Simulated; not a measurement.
**CrAuS2 (R-3m): magnetic orders compared**

An exercise on one series of results from a longer session: the logs are not shown, and one member is left open.

Program: an electronic-structure code. Level of theory: DFT PBE, scalar-relativistic, plane waves, PAW. These are calculated values, not measurements.

## The starting structure

The structure is trigonal, space group R-3m (No. 166). The conventional cell has a = 3.554 Å, b = 3.554 Å, c = 21.363 Å, α = 90.00°, β = 90.00°, γ = 120.00°. Cr (site symmetry -3m) has 6 S at 2.40 Å as nearest neighbours. S (site symmetry 3m) has 1 Au at 2.31 Å and 3 Cr at 2.40 Å as nearest neighbours. Au (site symmetry -3m) has 2 S at 2.31 Å as nearest neighbours.

Structure file:

```cif
data_structure
_symmetry_space_group_name_H-M 'P 1'
_symmetry_Int_Tables_number 1
_cell_length_a 7.4109
_cell_length_b 7.4109
_cell_length_c 7.4109
_cell_angle_alpha 27.749
_cell_angle_beta 27.749
_cell_angle_gamma 27.749
_cell_volume 77.91
loop_
_atom_site_label
_atom_site_type_symbol
_atom_site_fract_x
_atom_site_fract_y
_atom_site_fract_z
_atom_site_occupancy
Cr1 Cr 0.50000 0.50000 0.50000 1
S1 S 0.89168 0.89168 0.89168 1
S2 S 0.10832 0.10832 0.10832 1
Au1 Au 0.00000 0.00000 0.00000 1
```

An earlier run at PBE left this cell at 19.477 Å³/atom and -0.01 GPa (12×12×12 mesh).

Set-up of the first run:

Contents of input.yaml:

```yaml
crystal:
  lattice:
    - [0.0, 2.0520513118, 14.242228943]
    - [-1.7771285659, -1.0260256559, 14.242228943]
    - [1.7771285659, -1.0260256559, 14.242228943]
  atoms:
    - { symbol: Cr, position: [0.25, 0.25, 0.25], spin: 3.0 }
    - { symbol: S, position: [0.4458407367, 0.4458407367, 0.4458407367] }
    - { symbol: S, position: [0.0541592633, 0.0541592633, 0.0541592633] }
    - { symbol: Au, position: [0.0, 0.0, 0.0] }
    - { symbol: Cr, position: [0.75, 0.75, 0.75], spin: 3.0 }
    - { symbol: S, position: [0.9458407367, 0.9458407367, 0.9458407367] }
    - { symbol: S, position: [0.5541592633, 0.5541592633, 0.5541592633] }
    - { symbol: Au, position: [0.5, 0.5, 0.5] }
basis:
  ecutwfc: 420
  ecutrho_ratio: 4
kpoints:
  mp_grid: { grid: [8, 8, 8] }
hamiltonian:
  xc: pbe
scf:
  occupations: { method: gaussian, width: 0.05 }
  lower_state_search: "off"
output:
  forces: true
  stress: true
  eigenvalues: true
  populations: true
magnetization:
  spin_polarized: true
```

Command:

```bash
$ dft run input.yaml --threads 4 --pin off --max-ram 10240MiB --backend cpu --events-out ev --progress --plain --runs-dir out
```

Among the steps run: Ferromagnetic, larger cell; Antiferromagnetic, propagation vector (0, 0, 3/2); Antiferromagnetic, propagation vector (0, -1/2, 1/2); No spin polarisation.

One of the session's tables, all rows but one given; the rest of the session is left out.

```
                                               order  above the lowest (meV/atom)  largest moment (μB)  pressure (GPa)  gap on the mesh (eV)
                                       ferromagnetic                          2.1                 2.66             0.0                  0.65
   antiferromagnetic, propagation vector (0, 0, 3/2)                            ?                    ?               ?                     ?
antiferromagnetic, propagation vector (0, -1/2, 1/2)                          4.7                 2.57            -0.4                  0.85
                                no spin polarisation                        318.2                 0.00            -5.6                  0.00
```

**Question.** Estimate the row for antiferromagnetic, propagation vector (0, 0, 3/2).

As computed: above the lowest (meV/atom): 0.0; largest moment (μB): 2.65; pressure (GPa): -0.1; gap on the mesh (eV): 0.81. In the column «above the lowest (meV/atom)» it is the lowest.

The first row is the run of the earlier session that started with parallel moments (-4583.3246 eV/atom).

Limits of these values: Only these orders were tried, at zero temperature; the one found in experiment may not be among them.

Wall time of the runs with 4 to 8 atoms in the input, where recorded: PBE single point (5 runs), 5.5 to 44 s each; PBE cell relaxation (2 runs), 73 to 74 s each. They ran on 4 threads of Arm Neoverse V1. This isn't a like-for-like benchmark. The hosts were shared with other jobs. The program was a development build.
